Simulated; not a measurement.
# TlAgTe2 (I-III-VI2 ordering on zincblende lattice): maximally localised Wannier functions

Where do the localised orbitals of TlAgTe2 (I-III-VI2 ordering on zincblende lattice) sit, how far are they spread, and how do the settings change that? The runs, in order: PBE, anion s p, 4×4×4; PBE, anion s p, 4×4×2; PBE, anion s p, 6×6×4; PBE, anion p, 4×4×4; PBE, metal d and anion p, 4×4×4; PBE, metal d, 4×4×4; r2SCAN, anion s p, 4×4×4; r2SCAN, metal d and anion p, 4×4×4; r2SCAN, metal d, 4×4×4 (level, trial orbitals, Wannier mesh).

Computed with an electronic-structure code (plane waves, PAW, unless a step's input says otherwise).

## Step 1: The structure to begin with

It takes space group P-4m2 (No. 115, tetragonal). Conventional cell: a = 4.666 Å, b = 4.666 Å, c = 6.490 Å, α = 90.00°, β = 90.00°, γ = 90.00°. Ag (site symmetry -4m2) is surrounded by 4 Te at 2.78 Å. Around Te (site symmetry 2mm) lie 2 Ag at 2.78 Å and 2 Tl at 2.91 Å. Tl (site symmetry -4m2) has 4 Te at 2.91 Å as nearest neighbours.

Structure file:

```
CELL_PARAMETERS angstrom
4.66575 0.00000 0.00000
0.00000 4.66575 0.00000
0.00000 0.00000 6.49008
ATOMIC_POSITIONS crystal
Ag 0.00000 0.00000 0.00000
Te 0.00000 0.50000 0.23164
Tl 0.50000 0.50000 0.50000
Te 0.50000 0.00000 0.76836
```

The cell was relaxed beforehand with r2SCAN; those runs aren't shown. No run includes spin-orbit coupling, which matters for Te, Tl.

## Step 2: PBE, anion s p, 4×4×4

The input, input.yaml:

```yaml
crystal:
  lattice:
    - [4.6657545815, 0.0, 0.0]
    - [0.0, 4.6657545815, 0.0]
    - [0.0, 0.0, 6.4900780275]
  atoms:
    - { symbol: Ag, position: [0.0, 0.0, 0.0] }
    - { symbol: Te, position: [0.0, 0.5, 0.2316360539] }
    - { symbol: Tl, position: [0.5, 0.5, 0.5] }
    - { symbol: Te, position: [0.5, 0.0, 0.7683639461] }
kpoints:
  mp_grid: { grid: [4, 4, 4] }
  band_path:
    path:
      - [[0.0, 0.0, 0.0], [0.0, 0.5, 0.0], [0.5, 0.5, 3.084389946934e-33], [0.0, 0.0, 0.0], [-3.74445733382e-50, 0.0, 0.5], [-3.74445733382e-50, 0.5, 0.5], [0.5, 0.5, 0.5], [-3.74445733382e-50, 0.0, 0.5]]
      - [[0.0, 0.5, 0.0], [-3.74445733382e-50, 0.5, 0.5]]
      - [[0.5, 0.5, 3.084389946934e-33], [0.5, 0.5, 0.5]]
    npoints: 10
hamiltonian:
  xc: pbe
scf:
  occupations: { method: fermi_dirac, width: 0.02 }
  n_extra_bands: 6
output:
  forces: false
  stress: false
  eigenvalues: true
  wannier:
    kmesh: [4, 4, 4]
    projections: [{ species: Te, l: s }, { species: Te, l: p }]
    minimise: true
    write_hr: true
    conv_tol: 1.0e-08
    max_iter: 3000
```

Launch:

```
dft run input.yaml --threads 4 --pin off --max-ram 3686MiB --backend cpu --events-out ev --progress --plain --runs-dir out
```

Standard output (excerpt; [...] marks lines left out):

```text
Warning: RAYON_NUM_THREADS=4 ignored (pool sized by the plan → 4); use --threads N
scf.n_extra_bands = 6 over 32 filled bands (N_el = 64.0): the run solves 38 bands
[...]
Pseudopotentials: kind: paw
Pseudopotential: Ag, paw, valence charge 19, recommended cutoff 420 eV (normal), Ag.paw
Pseudopotential: Te, paw, valence charge 16, recommended cutoff 420 eV (normal), Te.paw
Pseudopotential: Tl, paw, valence charge 13, recommended cutoff 420 eV (normal), Tl.paw
Functional definition: PBE
[...]
Crystal: 4 atoms, lattice volume = 141.284 Å³
Basis set: ecut = 420 eV, 2757 PW (Γ)
Bands: 38, of which v1, the nominal top of the filled ones, is band 32 counted from 1 (31 counted from 0)
Symmetry: 8 space group operations
Space group: P-4m2 (ITA 115), of the structure as read, at distance tolerance 5.2e-5 Å
k-points: 18 of 64 (time reversal used)
[...]
SCF iter   1: F=—  HF=-32995.066467 eV  |F-HF|=—  |Δ(HF+E_count)|=         —  Δρ=1.18e-3  dr2=4.81e-3  ethr=1.77e-3  ⟨swp⟩=7.0  Hψ=2815  notcnv=0
[...]
SCF iter   7: F=-32995.066901 eV  HF=-32995.066901 eV  |F-HF|=1.02e-7  |Δ(HF+E_count)|=   8.37e-7  Δρ=4.18e-6  dr2=3.98e-8  ethr=1.56e-10  ⟨swp⟩=8.0  Hψ=2180  notcnv=0
[...]
NSCF: frozen V_eff on 93 k-points
NSCF: frozen V_eff on 21 k-points
the Wannier pass solved 21 of the 64 points of its mesh, and has the states at the others by symmetry: states obtained by the crystal's operations at points that were solved too leave a residual of 3.63e-13 eV (read by the count's bands and the next), within 8.33e-6 eV
NSCF: frozen V_eff on 21 k-points
the Wannier pass solved 21 of the 64 points of its mesh, and has the states at the others by symmetry: states obtained by the crystal's operations at points that were solved too leave a residual of 3.34e-13 eV (read by the count's bands and the next), within 8.33e-6 eV
SCF converged after 7 iterations
Free energy (F): -32995.066901 eV
[...]
E sigma→0 (E₀):  -32995.066684 eV
Entropy (-TS):   -0.000434 eV (-0.109 meV/atom)
Fermi energy:    7.140799 eV
[...]
--- Band table (eV; the first three rows and the last of 18) ---
[...]
Wannier search: line search 1 of at most 3000: gauge-dependent spread (as the search counts it) 5.1614857 Å², largest recent change 1.1e0 Å² and fall left 8.8e-3 Å² against conv_tol 1.0e-8 Å², 0 stops escaped
```

Run time: 13 s. Hardware: 4 threads of Intel Xeon Platinum 8259CL at 2.50GHz (Skylake/Cascade Lake), shared host; peak memory 0.69 GiB.

wannier.win, as written (k points left out):

```
! dft wannier90 interface
! projections by site (counted from 0) and shell: 1 5S, 3 5S, 1 5P, 3 5P
! states of the run's bands (counted from 1): combinations of 15-33
! their least projectability: 0.2956
num_bands = 8
num_wann  = 8
num_iter  = 2000
conv_tol = 1e-8
conv_window = 5
guiding_centres = true
write_hr = true

begin unit_cell_cart
Ang
  4.6657545815  0.0  0.0
  0.0  4.6657545815  0.0
  0.0  0.0  6.4900780275
end unit_cell_cart

begin atoms_frac
Ag  0.0  0.0  0.0
Te  0.0  0.5  0.2316360539
Tl  0.5  0.5  0.5
Te  0.5  0.0  0.7683639461
end atoms_frac

mp_grid = 4 4 4
```

wannier.win names the bands that the functions span: combinations of 15-33 (counted from 1; 32 are filled by count, though the bands overlap). Combinations are drawn from entangled bands, so such a model needn't follow any one band.

The head of wannier.spreads.toml:

```toml
omega_i_ang2 = 32.48951158500702
omega_d_ang2 = 0.09429322705996421
omega_od_ang2 = 1.5189251994409219
omega_total_ang2 = 34.10273001150791
least_projectability = 0.29560948218176186
b_vectors_match_mmn = true
n_iter = 27
converged = true
rejected_fitted_steps = 0
```

The functions (centres in Å, on-site energies from the highest level of the last filled band):

```tsv
n	x	y	z	spread (Å²)	on-site (eV)	nearest atoms	distance (Å)
1	0.661	2.333	2.051	4.317	-3.868	Te2	0.86
2	2.333	0.661	4.439	4.317	-3.868	Te4	0.86
3	0.000	3.017	1.127	4.208	-3.693	Te2	0.78
4	-0.661	2.333	2.051	4.317	-3.868	Te2	0.86
5	0.000	1.649	1.127	4.208	-3.693	Te2	0.78
6	1.649	0.000	5.363	4.208	-3.693	Te4	0.78
7	3.017	0.000	5.363	4.208	-3.693	Te4	0.78
8	2.333	-0.661	4.439	4.317	-3.868	Te4	0.86
```

The least projectability is 0.30: some state is hardly reached by the trial orbitals.

## Step 3: PBE, anion s p, 4×4×2

Edit input.yaml of step 2 so:

```diff
@@ -28,3 +28,3 @@
   wannier:
-    kmesh: [4, 4, 4]
+    kmesh: [4, 4, 2]
     projections: [{ species: Te, l: s }, { species: Te, l: p }]
```

Launch:

```
dft run input.yaml --threads 4 --pin off --max-ram 3686MiB --backend cpu --events-out ev --progress --plain --runs-dir out
```

Standard output (excerpt; [...] marks lines left out):

```text
Warning: RAYON_NUM_THREADS=4 ignored (pool sized by the plan → 4); use --threads N
scf.n_extra_bands = 6 over 32 filled bands (N_el = 64.0): the run solves 38 bands
[...]
[... 5 set-up lines as earlier in the session ...]
[...]
Crystal: 4 atoms, lattice volume = 141.284 Å³
Basis set: ecut = 420 eV, 2757 PW (Γ)
Bands: 38, of which v1, the nominal top of the filled ones, is band 32 counted from 1 (31 counted from 0)
[... 2 set-up lines as earlier in the session ...]
k-points: 18 of 64 (time reversal used)
[...]
NSCF: frozen V_eff on 93 k-points
NSCF: frozen V_eff on 15 k-points
the Wannier pass solved 15 of the 32 points of its mesh, and has the states at the others by symmetry: states obtained by the crystal's operations at points that were solved too leave a residual of 3.69e-13 eV (read by the count's bands and the next), within 1.67e-5 eV
NSCF: frozen V_eff on 15 k-points
the Wannier pass solved 15 of the 32 points of its mesh, and has the states at the others by symmetry: states obtained by the crystal's operations at points that were solved too leave a residual of 3.10e-13 eV (read by the count's bands and the next), within 1.67e-5 eV
SCF converged after 7 iterations
Free energy (F): -32995.066901 eV
[...]
E sigma→0 (E₀):  -32995.066684 eV
Entropy (-TS):   -0.000434 eV (-0.109 meV/atom)
Fermi energy:    7.140799 eV
[...]
--- Band table (eV; the first three rows and the last of 18) ---
[...]
Wannier search: line search 1 of at most 3000: gauge-dependent spread (as the search counts it) 5.4387076 Å², largest recent change 3.5e-1 Å² and fall left 4.8e-3 Å² against conv_tol 1.0e-8 Å², 0 stops escaped
```

Wall time 12 s (4 threads of Intel Xeon Platinum 8259CL at 2.50GHz (Skylake/Cascade Lake), shared host); peak memory 0.68 GiB.

wannier.win names the bands that the functions span: combinations of 15-33 (counted from 1; 32 are filled by count, though the bands overlap). Combinations are drawn from entangled bands, so such a model needn't follow any one band.

The head of wannier.spreads.toml:

```toml
omega_i_ang2 = 24.763479848364454
omega_d_ang2 = 0.03072624694609481
omega_od_ang2 = 1.5801656623698153
omega_total_ang2 = 26.374371757680365
least_projectability = 0.772666826183144
b_vectors_match_mmn = true
n_iter = 26
converged = true
rejected_fitted_steps = 0
```

The functions (centres in Å, on-site energies from the highest level of the last filled band):

```tsv
n	x	y	z	spread (Å²)	on-site (eV)	nearest atoms	distance (Å)
1	0.720	2.333	2.011	3.193	-5.058	Te2	0.88
2	2.333	0.720	4.479	3.193	-5.058	Te4	0.88
3	0.000	2.948	1.052	3.400	-3.714	Te2	0.76
4	-0.720	2.333	2.011	3.193	-5.058	Te2	0.88
5	0.000	1.718	1.052	3.400	-3.714	Te2	0.76
6	2.948	0.000	5.438	3.400	-3.714	Te4	0.76
7	1.718	0.000	5.438	3.400	-3.714	Te4	0.76
8	2.333	-0.720	4.479	3.193	-5.058	Te4	0.88
```

## Step 4: PBE, anion s p, 6×6×4

Edit input.yaml of step 3 so:

```diff
@@ -28,3 +28,3 @@
   wannier:
-    kmesh: [4, 4, 2]
+    kmesh: [6, 6, 4]
     projections: [{ species: Te, l: s }, { species: Te, l: p }]
```

Launch:

```
dft run input.yaml --threads 4 --pin off --max-ram 3686MiB --backend cpu --events-out ev --progress --plain --runs-dir out
```

Standard output (excerpt; [...] marks lines left out):

```text
Warning: RAYON_NUM_THREADS=4 ignored (pool sized by the plan → 4); use --threads N
scf.n_extra_bands = 6 over 32 filled bands (N_el = 64.0): the run solves 38 bands
[...]
[... 5 set-up lines as earlier in the session ...]
[...]
Crystal: 4 atoms, lattice volume = 141.284 Å³
Basis set: ecut = 420 eV, 2757 PW (Γ)
Bands: 38, of which v1, the nominal top of the filled ones, is band 32 counted from 1 (31 counted from 0)
[... 2 set-up lines as earlier in the session ...]
k-points: 18 of 64 (time reversal used)
[...]
SCF iter   1: F=—  HF=-32995.066467 eV  |F-HF|=—  |Δ(HF+E_count)|=         —  Δρ=1.18e-3  dr2=4.81e-3  ethr=1.77e-3  ⟨swp⟩=7.0  Hψ=2815  notcnv=0
[...]
WARN: eigensolver did not converge (k=27): 1 band(s) unlocked after 20 sweeps at ethr=2.19e-12 eV (storage-precision floor; scheduled 1.00e-12 eV) (lowest unlocked band 37, counted from 0; max residual 6.65e-6 eV among the unlocked bands, 6.65e-6 eV over every band; other slots of this [...]
the Wannier pass solved 33 of the 144 points of its mesh, and has the states at the others by symmetry: states obtained by the crystal's operations at points that were solved too leave a residual of 2.42e-13 eV (read by the count's bands and the next), within 6.67e-6 eV
NSCF: frozen V_eff on 33 k-points
the Wannier pass solved 33 of the 144 points of its mesh, and has the states at the others by symmetry: states obtained by the crystal's operations at points that were solved too leave a residual of 2.59e-13 eV (read by the count's bands and the next), within 6.67e-6 eV
SCF converged after 7 iterations
Free energy (F): -32995.066901 eV
[...]
E sigma→0 (E₀):  -32995.066684 eV
Entropy (-TS):   -0.000434 eV (-0.109 meV/atom)
Fermi energy:    7.140799 eV
[...]
--- Band table (eV; the first three rows and the last of 18) ---
[...]
Wannier search: line search 1 of at most 3000: gauge-dependent spread (as the search counts it) 5.4171875 Å², largest recent change 1.3e0 Å² and fall left 7.1e-3 Å² against conv_tol 1.0e-8 Å², 0 stops escaped
```

Run time: 16 s. Hardware: 4 threads of Intel Xeon Platinum 8259CL at 2.50GHz (Skylake/Cascade Lake), shared host; peak memory 0.74 GiB.

The eigensolver's warning concerns residuals under 0.0001 eV, too small to move the results.

wannier.win names the bands that the functions span: combinations of 15-33 (counted from 1; 32 are filled by count, though the bands overlap). Combinations are drawn from entangled bands, so such a model needn't follow any one band.

The head of wannier.spreads.toml:

```toml
omega_i_ang2 = 35.25355861846066
omega_d_ang2 = 0.08541723839104629
omega_od_ang2 = 1.3893758811332189
omega_total_ang2 = 36.72835173798492
least_projectability = 0.29560948218176186
b_vectors_match_mmn = true
n_iter = 25
converged = true
rejected_fitted_steps = 2
```

The functions (centres in Å, on-site energies from the highest level of the last filled band):

```tsv
n	x	y	z	spread (Å²)	on-site (eV)	nearest atoms	distance (Å)
1	0.659	2.333	2.049	4.659	-3.855	Te2	0.86
2	2.333	-0.659	4.441	4.659	-3.855	Te4	0.86
3	0.000	3.009	1.119	4.523	-3.702	Te2	0.78
4	-0.659	2.333	2.049	4.659	-3.855	Te2	0.86
5	0.000	1.657	1.119	4.523	-3.702	Te2	0.78
6	1.657	0.000	5.371	4.523	-3.702	Te4	0.78
7	3.009	0.000	5.371	4.523	-3.702	Te4	0.78
8	2.333	0.659	4.441	4.659	-3.855	Te4	0.86
```

The least projectability is 0.30: some state is hardly reached by the trial orbitals.

## Step 5: PBE, anion p, 4×4×4

Edit input.yaml of step 4 so:

```diff
@@ -28,4 +28,4 @@
   wannier:
-    kmesh: [6, 6, 4]
-    projections: [{ species: Te, l: s }, { species: Te, l: p }]
+    kmesh: [4, 4, 4]
+    projections: [{ species: Te, l: p }]
     minimise: true
@@ -34 +34,5 @@
     max_iter: 3000
+  write_density: true
+  write_potential: true
+  elf: true
+  volumetric_format: npy
```

Launch:

```
dft run input.yaml --threads 4 --pin off --max-ram 3686MiB --backend cpu --events-out ev --progress --plain --runs-dir out
```

Standard output (excerpt; [...] marks lines left out):

```text
Warning: RAYON_NUM_THREADS=4 ignored (pool sized by the plan → 4); use --threads N
scf.n_extra_bands = 6 over 32 filled bands (N_el = 64.0): the run solves 38 bands
[...]
[... 5 set-up lines as earlier in the session ...]
[...]
Crystal: 4 atoms, lattice volume = 141.284 Å³
Basis set: ecut = 420 eV, 2757 PW (Γ)
Bands: 38, of which v1, the nominal top of the filled ones, is band 32 counted from 1 (31 counted from 0)
[... 2 set-up lines as earlier in the session ...]
k-points: 18 of 64 (time reversal used)
[...]
NSCF: frozen V_eff on 93 k-points
NSCF: frozen V_eff on 21 k-points
the Wannier pass solved 21 of the 64 points of its mesh, and has the states at the others by symmetry: states obtained by the crystal's operations at points that were solved too leave a residual of 3.63e-13 eV (read by the count's bands and the next), within 8.33e-6 eV
NSCF: frozen V_eff on 21 k-points
the Wannier pass solved 21 of the 64 points of its mesh, and has the states at the others by symmetry: states obtained by the crystal's operations at points that were solved too leave a residual of 3.02e-13 eV (read by the count's bands and the next), within 8.33e-6 eV
SCF converged after 7 iterations
Free energy (F): -32995.066901 eV
[...]
E sigma→0 (E₀):  -32995.066684 eV
Entropy (-TS):   -0.000434 eV (-0.109 meV/atom)
Fermi energy:    7.140799 eV
[...]
--- Band table (eV; the first three rows and the last of 18) ---
[...]
Wannier search: line search 1 of at most 3000: gauge-dependent spread (as the search counts it) 1.5377902 Å², largest recent change 2.1e-1 Å² and fall left 2.8e-4 Å² against conv_tol 1.0e-8 Å², 0 stops escaped
```

Wall time 11 s (4 threads of Intel Xeon Platinum 8259CL at 2.50GHz (Skylake/Cascade Lake), shared host); peak memory 0.72 GiB.

wannier.win names the bands that the functions span: combinations of 23-33 (counted from 1; 32 are filled by count, though the bands overlap). Combinations are drawn from entangled bands, so such a model needn't follow any one band.

The head of wannier.spreads.toml:

```toml
omega_i_ang2 = 30.83523325558241
omega_d_ang2 = 0.10591113276248129
omega_od_ang2 = 1.259088020334493
omega_total_ang2 = 32.20023240867938
least_projectability = 0.3193024163880811
b_vectors_match_mmn = true
n_iter = 32
converged = true
rejected_fitted_steps = 0
```

The functions (centres in Å, on-site energies from the highest level of the last filled band):

```tsv
n	x	y	z	spread (Å²)	on-site (eV)	nearest atoms	distance (Å)
1	0.355	2.333	1.714	5.620	-1.336	Te2	0.41
2	-0.355	2.333	1.714	5.620	-1.336	Te2	0.41
3	0.000	2.333	1.199	4.862	-1.776	Te2	0.30
4	2.693	0.000	5.131	5.232	-1.626	Te4	0.39
5	1.973	0.000	5.131	5.232	-1.626	Te4	0.39
6	2.333	0.000	4.591	5.635	-1.194	Te4	0.40
```

## Step 6: PBE, metal d and anion p, 4×4×4

Edit input.yaml of step 5 so:

```diff
@@ -29,3 +29,3 @@
     kmesh: [4, 4, 4]
-    projections: [{ species: Te, l: p }]
+    projections: [{ species: Ag, l: d }, { species: Te, l: p }]
     minimise: true
```

Launch:

```
dft run input.yaml --threads 4 --pin off --max-ram 3686MiB --backend cpu --events-out ev --progress --plain --runs-dir out
```

Standard output (excerpt; [...] marks lines left out):

```text
Warning: RAYON_NUM_THREADS=4 ignored (pool sized by the plan → 4); use --threads N
scf.n_extra_bands = 6 over 32 filled bands (N_el = 64.0): the run solves 38 bands
[...]
[... 5 set-up lines as earlier in the session ...]
[...]
Crystal: 4 atoms, lattice volume = 141.284 Å³
Basis set: ecut = 420 eV, 2757 PW (Γ)
Bands: 38, of which v1, the nominal top of the filled ones, is band 32 counted from 1 (31 counted from 0)
[... 2 set-up lines as earlier in the session ...]
k-points: 18 of 64 (time reversal used)
[...]
NSCF: frozen V_eff on 93 k-points
NSCF: frozen V_eff on 21 k-points
the Wannier pass solved 21 of the 64 points of its mesh, and has the states at the others by symmetry: states obtained by the crystal's operations at points that were solved too leave a residual of 3.63e-13 eV (read by the count's bands and the next), within 8.33e-6 eV
NSCF: frozen V_eff on 21 k-points
the Wannier pass solved 21 of the 64 points of its mesh, and has the states at the others by symmetry: states obtained by the crystal's operations at points that were solved too leave a residual of 3.23e-13 eV (read by the count's bands and the next), within 8.33e-6 eV
SCF converged after 7 iterations
Free energy (F): -32995.066901 eV
[...]
E sigma→0 (E₀):  -32995.066684 eV
Entropy (-TS):   -0.000434 eV (-0.109 meV/atom)
Fermi energy:    7.140799 eV
[...]
--- Band table (eV; the first three rows and the last of 18) ---
[...]
Wannier search: line search 1 of at most 3000: gauge-dependent spread (as the search counts it) 2.0615165 Å², largest recent change 5.8e-1 Å² and fall left 7.3e-4 Å² against conv_tol 1.0e-8 Å², 0 stops escaped
```

Wall time 12 s (4 threads of Intel Xeon Platinum 8259CL at 2.50GHz (Skylake/Cascade Lake), shared host); peak memory 0.71 GiB.

wannier.win, as written (k points left out):

```
! dft wannier90 interface
! projections by site (counted from 0) and shell: 0 4D, 1 5P, 3 5P
! states of the run's bands (counted from 1): 22-22, combinations of 23-33
! their least projectability: 0.4918
num_bands = 11
num_wann  = 11
num_iter  = 2000
conv_tol = 1e-8
conv_window = 5
guiding_centres = true
write_hr = true

begin unit_cell_cart
Ang
  4.6657545815  0.0  0.0
  0.0  4.6657545815  0.0
  0.0  0.0  6.4900780275
end unit_cell_cart

begin atoms_frac
Ag  0.0  0.0  0.0
Te  0.0  0.5  0.2316360539
Tl  0.5  0.5  0.5
Te  0.5  0.0  0.7683639461
end atoms_frac

mp_grid = 4 4 4
```

wannier.win names the bands that the functions span: 22, combinations of 23-33 (counted from 1; 32 are filled by count, though the bands overlap). Combinations are drawn from entangled bands, so such a model needn't follow any one band.

The head of wannier.spreads.toml:

```toml
omega_i_ang2 = 25.001546018437494
omega_d_ang2 = 0.019721917908116837
omega_od_ang2 = 1.2743198492526708
omega_total_ang2 = 26.295587785598283
least_projectability = 0.49181785168975806
b_vectors_match_mmn = true
n_iter = 30
converged = true
rejected_fitted_steps = 1
```

The functions (centres in Å, on-site energies from the highest level of the last filled band):

```tsv
n	x	y	z	spread (Å²)	on-site (eV)	nearest atoms	distance (Å)
1	0.000	0.000	0.042	0.940	-3.670	Ag1	0.04
2	0.041	0.000	-0.017	0.860	-3.721	Ag1	0.04
3	-0.041	0.000	-0.017	0.860	-3.721	Ag1	0.04
4	0.000	0.000	-0.042	0.940	-3.670	Ag1	0.04
5	0.000	0.000	0.034	0.912	-3.589	Ag1	0.03
6	0.545	2.333	1.925	3.909	-3.234	Te2	0.69
7	-0.545	2.333	1.925	3.909	-3.234	Te2	0.69
8	0.000	2.333	1.360	3.073	-2.414	Te2	0.14
9	2.333	-0.545	4.565	3.909	-3.233	Te4	0.69
10	2.333	0.000	5.130	3.073	-2.413	Te4	0.14
11	2.333	0.545	4.565	3.909	-3.233	Te4	0.69
```

(Part 1 of 2 ends here.)
